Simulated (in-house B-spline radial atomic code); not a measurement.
# Og⁶⁺: excited configurations

How much energy does it take to promote electrons of Og⁶⁺ to other shells? Each configuration is solved by itself and compared with the reference.

Program: in-house B-spline radial atomic code version 1. Level of theory: scalar-relativistic (spin-free one-electron X2C) B3LYP, spin-polarised, spherical fractional occupations, Fermi nucleus, basis-set limit. These are calculated values, not measurements, unless marked.

## Step 1: What is computed

- element: oganesson (Z = 118)
- charge: +6
- electrons: 112
- configuration: [Rn] 5f14 6d10 7s2
- Hamiltonian: scalar-relativistic (X2C)
- nucleus: Fermi, rms radius 6.135 fm

The outer shells:

[Rn] 5f14 6d10 7s2
```
[Rn] core
5f [↑↓][↑↓][↑↓][↑↓][↑↓][↑↓][↑↓]
6d [↑↓][↑↓][↑↓][↑↓][↑↓]
7s [↑↓]
```

Where spins are not typed, each open shell is filled with up spins first.

The configuration is taken from the isoelectronic series, and need not be the lowest at this charge.

## Step 2: Reference run

Settings, as recorded:

```ini
Z = 118
electrons = 112.0
configuration = [Rn] 5f14 6d10 7s2
hamiltonian = x2c
method = b3lyp
spin_polarised = True
nucleus = fermi
rms_radius = 6.1351936736526005
mass_number = 295
atomic_mass = 295.216178
speed_of_light = 137.035999084
```

The program writes no log. Results of the run, from its result record (rounded, main fields):

```text
{
  "status": "converged",
  "scf [iteration, energy, orbital gradient]": [
    [1, -54296.9348448, 4.03],
    [2, -54315.4856738, 0.441],
    [3, -54318.8772784, 0.175],
    [4, -54319.124115, 0.0712],
    [5, -54319.1498955, 0.0191],
    [6, -54319.1535437, 0.00212],
    [7, -54319.1536081, 0.000788],
    [8, -54319.1536247, 8.74e-06],
    [9, -54319.1536247, 4.67e-07]
  ],
  "energy [hartree]": {"total": -54319.1536247, "kinetic": 82827.6547181, "nuclear": -155137.901299, "coulomb": 18792.7494496, "exact_exchange": -156.524461851, "xc": -645.132032047},
  "orbitals [hartree, bohr; up spins, the down spins are equal]": [
    ["name", "occ", "eps", "<r>", "<r^2>", "<1/r>", "r_max"],
    ["1s up", 1.0, -8136.921, 0.007723, 9.3281e-05, 279.3, 0.0033384],
    ["2s up", 1.0, -1705.1097, 0.035725, 0.0015926, 71.393, 0.03038],
    ["2p up", 3.0, -1254.5595, 0.037361, 0.0017436, 35.754, 0.028178],
    ["3s up", 1.0, -466.13901, 0.096631, 0.010882, 23.22, 0.090161],
    ["3p up", 3.0, -346.53134, 0.10704, 0.013453, 14.067, 0.09927],
    ["3d up", 5.0, -271.80673, 0.10133, 0.012002, 11.83, 0.083689],
    ["4s up", 1.0, -139.45928, 0.20783, 0.049048, 9.3795, 0.20084],
    ["4p up", 3.0, -100.61428, 0.23554, 0.063255, 6.3615, 0.22704],
    ["4d up", 5.0, -72.698254, 0.24673, 0.070047, 5.4296, 0.23289],
    ["5s up", 1.0, -40.490643, 0.40799, 0.1865, 4.1954, 0.39801],
    ["5p up", 3.0, -27.282402, 0.47372, 0.25205, 3.0383, 0.45839],
    ["4f up", 7.0, -49.592944, 0.23328, 0.062549, 5.0038, 0.19511],
    ["5d up", 5.0, -16.984101, 0.53587, 0.32496, 2.5308, 0.50743],
    ["6s up", 1.0, -10.628898, 0.80639, 0.72366, 1.8732, 0.77086],
    ["6p up", 3.0, -6.7145024, 0.98909, 1.0906, 1.3653, 0.92706],
    ["5f up", 7.0, -8.1758684, 0.61196, 0.43148, 2.1122, 0.54673],
    ["6d up", 5.0, -3.7008727, 1.2692, 1.809, 1.0234, 1.1435],
    ["7s up", 1.0, -3.263175, 1.6872, 3.152, 0.80716, 1.5836]
  ],
  "sum_r [bohr^k]": {"-1": 1451.626, "1": 50.92042, "2": 45.85079}
}
```

Run time: 0.72 s. Hardware: 1 thread, shared host.

## Step 3: Configuration [Rn] 5f14 6d10 7s1 8s1

The settings differ from step 2 so:

```diff
@@ -2,3 +2,3 @@
 electrons = 112.0
-configuration = [Rn] 5f14 6d10 7s2
+configuration = [Rn] 5f14 6d10 7s1 8s1
 hamiltonian = x2c
```

Results of the run:

```text
{
  "status": "converged",
  "scf [iteration, energy, orbital gradient]": [
    [1, -54294.9084404, 4.03],
    [2, -54314.0309538, 0.441],
    [3, -54317.1870166, 0.175],
    [4, -54317.4284576, 0.0711],
    [5, -54317.4553642, 0.0187],
    [6, -54317.4587853, 0.00204],
    [7, -54317.4588416, 0.00087],
    [8, -54317.4588581, 2.85e-05],
    [9, -54317.4588581, 1.96e-06],
    [10, -54317.4588581, 1.86e-07]
  ],
  "energy [hartree]": {"total": -54317.4588581, "kinetic": 82823.9136256, "nuclear": -155108.661768, "coulomb": 18768.622684, "exact_exchange": -156.464205777, "xc": -644.869194146},
  "orbitals [hartree, bohr; first row names the columns]": [
    ["name", "occ", "eps", "<r>"],
    ["1s up", 1.0, -8137.156, 0.007723],
    ["1s down", 1.0, -8137.1492, 0.007723],
    ["2s up", 1.0, -1705.3342, 0.035725],
    ["2s down", 1.0, -1705.331, 0.035725],
    ["2p up", 3.0, -1254.7827, 0.037361],
    ["2p down", 3.0, -1254.7813, 0.037361],
    ["3s up", 1.0, -466.36108, 0.09663],
    ["3s down", 1.0, -466.35833, 0.096631],
    ["3p up", 3.0, -346.75286, 0.10704],
    ["3p down", 3.0, -346.75135, 0.10704],
    ["3d up", 5.0, -272.02791, 0.10133],
    ["3d down", 5.0, -272.0267, 0.10133],
    ["4s up", 1.0, -139.68084, 0.20783],
    ["4s down", 1.0, -139.67742, 0.20783],
    ["4p up", 3.0, -100.83531, 0.23554],
    ["4p down", 3.0, -100.83303, 0.23554],
    ["4d up", 5.0, -72.919098, 0.24672],
    ["4d down", 5.0, -72.917009, 0.24672],
    ["5s up", 1.0, -40.711132, 0.40797],
    ["5s down", 1.0, -40.70578, 0.40799],
    ["5p up", 3.0, -27.501808, 0.47371],
    ["5p down", 3.0, -27.497977, 0.47367],
    ["4f up", 7.0, -49.8137, 0.23327],
    ["4f down", 7.0, -49.811896, 0.23327],
    ["5d up", 5.0, -17.202788, 0.53583],
    ["5d down", 5.0, -17.198611, 0.53579],
    ["6s up", 1.0, -10.845181, 0.80608],
    ["6s down", 1.0, -10.833179, 0.80637],
    ["6p up", 3.0, -6.9268413, 0.98823],
    ["6p down", 3.0, -6.913617, 0.98593],
    ["5f up", 7.0, -8.3933147, 0.6118],
    ["5f down", 7.0, -8.3889931, 0.61169],
    ["6d up", 5.0, -3.9023432, 1.2612],
    ["6d down", 5.0, -3.877475, 1.2575],
    ["7s up", 1.0, -3.4383381, 1.6642],
    ["8s up", 1.0, -1.659467, 3.1194]
  ],
  "sum_r [bohr^k]": {"-1": 1451.37, "1": 52.21466, "2": 52.98082},
  "energy_minus_base [hartree]": 1.69476667
}
```

It took 0.6 s on 1 thread, shared host.

energy_minus_base is the energy less that of the reference run.

## Step 4: Energies above the reference

| net move | configuration | 2|M_S|+1 | energy above the reference (eV) | largest <r> (bohr) |
| --- | --- | --- | --- | --- |
| 7s → 8s | [Rn] 5f14 6d10 7s1 8s1 | 3 | 46.117 | 3.12 |

**Reading.** The promotion costs 46.117 eV. The reference has 2|M_S|+1 = 1; 1 of the configurations differ from it in spin. These are spherical averages at the typed spins, not spectroscopic levels.

Members of this set that are not shown: 13 used exact exchange with fractional occupations of an open shell, which is unsound here.
